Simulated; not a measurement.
# C2H8BFSi: molecular dynamics, part 2 of 2

The plan is to follow the molecule's vibrations and see whether its bonds hold. The start is relaxed first. Runs: 40 steps of 3 fs at constant energy, with velocities drawn for 500 K; 196 steps of 0.5 fs at constant energy, with velocities drawn for 700 K. SMILES of the start: FCCB[SiH3].

RKS r2SCANh-D4/STO-3G. Earlier steps stand in the parts before.

### Step 9. Positions and forces

Positions (Å) and forces (eV/Å):

```xyz
13
time_fs=12.0 T=383 dE=0.4526
F    -1.429   -2.294    1.846    0.376    0.302   -0.286
C    -0.782   -1.052    1.637    0.494   -1.042    0.110
C    -0.278   -0.850    0.170   -0.602    0.161   -0.329
B     0.645    0.409   -0.092    0.317    0.189    0.594
Si    0.662    1.482   -1.721   -1.247   -0.137    1.445
H     0.022   -0.925    2.411   -0.205    0.160   -0.408
H    -1.519   -0.272    1.705   -0.987    1.242    1.066
H     0.253   -1.776   -0.123   -0.081    0.198   -0.397
H    -1.232   -0.740   -0.428    1.198   -0.593    0.152
H     1.365    0.859    0.746   -0.376   -0.654   -0.018
H    -0.197    0.878   -2.693   -0.326    0.449   -0.439
H     1.966    1.483   -2.193    1.513    0.212   -0.737
H     0.320    2.824   -1.223   -0.075   -0.486   -0.754
13
time_fs=24.5 T=423 dE=0.3958
F    -1.396   -2.285    1.884    0.107    0.232   -0.150
C    -0.894   -1.000    1.615    2.412   -1.027    0.067
C    -0.218   -0.900    0.156   -2.806    0.322   -1.683
B     0.716    0.333   -0.116    0.093   -0.014    1.035
Si    0.647    1.488   -1.694    0.624    0.502   -0.898
H    -0.120   -0.705    2.382   -0.068   -0.494   -0.315
H    -1.671   -0.263    1.770   -1.136    0.931   -0.547
H     0.274   -1.821   -0.204    0.525   -0.202    1.010
H    -1.078   -0.895   -0.600    0.828    0.279    1.126
H     1.444    0.629    0.783   -0.179   -0.053   -0.525
H    -0.338    1.196   -2.732    0.351   -0.258    0.379
H     1.986    1.579   -2.336   -0.934   -0.066    0.423
H     0.294    2.828   -1.257    0.182   -0.151    0.079
13
time_fs=37.0 T=356 dE=0.4912
F    -1.352   -2.257    1.909   -0.106    0.079   -0.218
C    -0.932   -0.962    1.565    1.505   -0.709   -0.072
C    -0.266   -0.935    0.105   -1.332    1.098   -0.010
B     0.746    0.247   -0.086   -0.261    0.767   -0.872
Si    0.639    1.505   -1.675    1.135   -0.310   -0.477
H    -0.136   -0.653    2.323   -0.864    0.175   -0.659
H    -1.786   -0.288    1.552   -0.667    0.839    0.385
H     0.412   -1.781    0.207    0.034   -1.067   -0.944
H    -1.079   -0.987   -0.718    1.688   -0.613    1.588
H     1.583    0.382    0.746   -0.257    0.026   -0.324
H    -0.401    1.323   -2.668    0.068   -0.562    0.247
H     1.904    1.673   -2.458   -0.902   -0.402    0.778
H     0.353    2.821   -1.230   -0.041    0.679    0.580
13
time_fs=49.0 T=343 dE=0.5095
F    -1.313   -2.223    1.918   -0.138    0.187   -0.093
C    -0.968   -0.936    1.481    0.368    1.117    2.329
C    -0.261   -0.955    0.141   -0.843   -1.542   -3.227
B     0.732    0.230   -0.157   -0.222   -0.348   -0.560
Si    0.639    1.531   -1.643   -1.035   -0.418    1.633
H    -0.257   -0.439    2.222   -0.445   -0.670   -0.287
H    -1.840   -0.249    1.477   -0.430   -0.192   -0.253
H     0.359   -1.844    0.191    1.209   -0.477    0.489
H    -0.961   -1.351   -0.675    0.430    1.692    0.977
H     1.629    0.209    0.579    0.387    0.410    0.405
H    -0.440    1.126   -2.490   -0.342    0.375   -0.299
H     1.798    1.590   -2.413    1.277    0.015   -0.728
H     0.459    2.831   -1.013   -0.214   -0.150   -0.385
13
time_fs=61.0 T=305 dE=0.5633
F    -1.286   -2.175    1.926   -0.182    0.302    0.418
C    -1.014   -0.867    1.498    0.969   -0.640   -1.025
C    -0.188   -1.073    0.062   -2.326    2.288    0.149
B     0.731    0.164   -0.244    0.106   -0.324    0.797
Si    0.627    1.533   -1.587   -1.233    0.314   -0.144
H    -0.360   -0.325    2.260   -0.677   -0.312   -0.606
H    -2.002   -0.318    1.330    1.121   -0.171    0.040
H     0.522   -1.886    0.224   -0.498   -0.921   -0.128
H    -1.037   -1.225   -0.689    1.739   -0.548    0.857
H     1.647    0.250    0.459    0.402   -0.090    0.509
H    -0.537    1.184   -2.389    0.335    0.590   -0.199
H     1.824    1.487   -2.383    0.070    0.214   -0.149
H     0.445    2.857   -0.951    0.174   -0.701   -0.519
13
time_fs=73.5 T=350 dE=0.4996
F    -1.272   -2.117    1.963   -0.173   -0.482    0.167
C    -0.970   -0.886    1.395   -2.267    1.416    0.369
C    -0.181   -1.076    0.079   -0.642   -1.497   -2.281
B     0.790    0.088   -0.224    0.013    0.821    0.258
Si    0.577    1.523   -1.546    0.932   -0.043   -1.755
H    -0.527   -0.229    2.186    0.730   -0.114   -0.447
H    -1.923   -0.330    1.106    0.450   -0.541    0.345
H     0.289   -2.046    0.211    1.229   -0.287    0.385
H    -0.876   -1.353   -0.781    0.312    1.057    1.271
H     1.705    0.229    0.494    0.146   -0.167    0.059
H    -0.544    1.554   -2.475    0.174   -0.570    0.243
H     1.826    1.504   -2.388   -1.151    0.040    0.749
H     0.495    2.836   -1.000    0.246    0.367    0.636
13
time_fs=86.0 T=310 dE=0.5559
F    -1.271   -2.074    2.010   -0.067    1.042   -0.244
C    -1.023   -0.859    1.319    0.135   -0.760   -0.646
C    -0.130   -1.178    0.024   -1.511    1.785   -0.821
B     0.841    0.084   -0.168   -0.632   -0.723   -0.643
Si    0.534    1.530   -1.536    1.540   -0.627    0.718
H    -0.381   -0.174    1.902   -0.535    0.289    0.991
H    -1.994   -0.350    0.990    1.045   -0.430    0.589
H     0.420   -2.094    0.261   -0.151   -0.337   -0.397
H    -0.912   -1.251   -0.794    1.523   -0.785    0.581
H     1.800    0.101    0.547   -0.504    0.284   -0.439
H    -0.542    1.601   -2.475   -0.576   -0.291    0.163
H     1.723    1.545   -2.354    0.070   -0.173   -0.110
H     0.665    2.753   -0.827   -0.336    0.727    0.259
13
time_fs=98.0 T=405 dE=0.4216
F    -1.277   -1.986    2.043    0.034   -1.219    0.157
C    -0.999   -0.882    1.261   -1.489    0.510   -0.603
C    -0.106   -1.187   -0.038   -1.110   -1.171   -0.681
B     0.798    0.036   -0.212    1.123    1.255   -0.573
Si    0.547    1.533   -1.496   -0.901    0.057    2.055
H    -0.545   -0.142    1.928    1.049    0.699    0.183
H    -1.989   -0.393    1.000    0.630   -0.352   -0.569
H     0.476   -2.092    0.147    0.353   -0.177    0.706
H    -0.694   -1.488   -0.950   -0.163    0.794    1.089
H     1.762    0.116    0.479   -0.419   -0.102   -0.082
H    -0.696    1.443   -2.240    0.226    0.248    0.090
H     1.638    1.507   -2.373    0.898    0.125   -0.897
H     0.634    2.766   -0.667   -0.232   -0.666   -0.875
```

Reading of run 2. The temperature starts at 700 K and averages 374 K in the second half, where it ranges from 274 to 461 K. About half is expected from a start at a minimum: kinetic energy passes into potential energy until both shares match. The total energy strays from its start by at most 0.18 meV/atom, 0.4 % of the mean kinetic energy, which is good for a step of 0.5 fs. The bonds all hold.

### Step 10. Results

The summary covers parts 1 to 2.

```
                                 quantity                                      value
                  relaxation of the start                   33 moves, 0.655 eV lower
                            run 1: length                           40 steps of 3 fs
  run 1: temperature, first and last step                           500 and 277874 K
          run 1: temperature, second half     mean 276990 K, from 268199 to 279258 K
     run 1: potential energy, second half  +2699 meV/atom from this run's first step
run 1: largest change of the total energy                          33059.45 meV/atom
            run 1: bonds formed or broken                                          7
                            run 2: length                        196 steps of 0.5 fs
  run 2: temperature, first and last step                              700 and 405 K
          run 2: temperature, second half              mean 374 K, from 274 to 461 K
     run 2: potential energy, second half    +36 meV/atom from this run's first step
run 2: largest change of the total energy                              0.18 meV/atom
            run 2: bonds formed or broken                                          0
```

Mean temperatures of the second halves: none that means anything (unstable run), 374 K. Bonds changed in run 1 (an artefact of the unstable or too long step). A run of 98 fs with 13 atoms shows the motion but fixes no equilibrium value. The nuclei move classically, without zero-point motion, which matters most for hydrogen. The basis is very small, so the numbers are rough.

Wall time of the runs with 13 atoms in the input: r2SCANh-D4/STO-3G relaxation, 1.8 min; r2SCANh-D4/STO-3G dynamics (2 runs), 3.9 to 7.5 min each. They ran on one thread of Arm Neoverse V2. Launch command: `dft run input.yaml --threads 1 --pin off --max-ram 2048MiB --backend cpu --events-out ev --progress --plain --runs-dir out`. The times give a sense of scale, and aren't a controlled comparison. The hosts were shared with other jobs. The program was a development build.
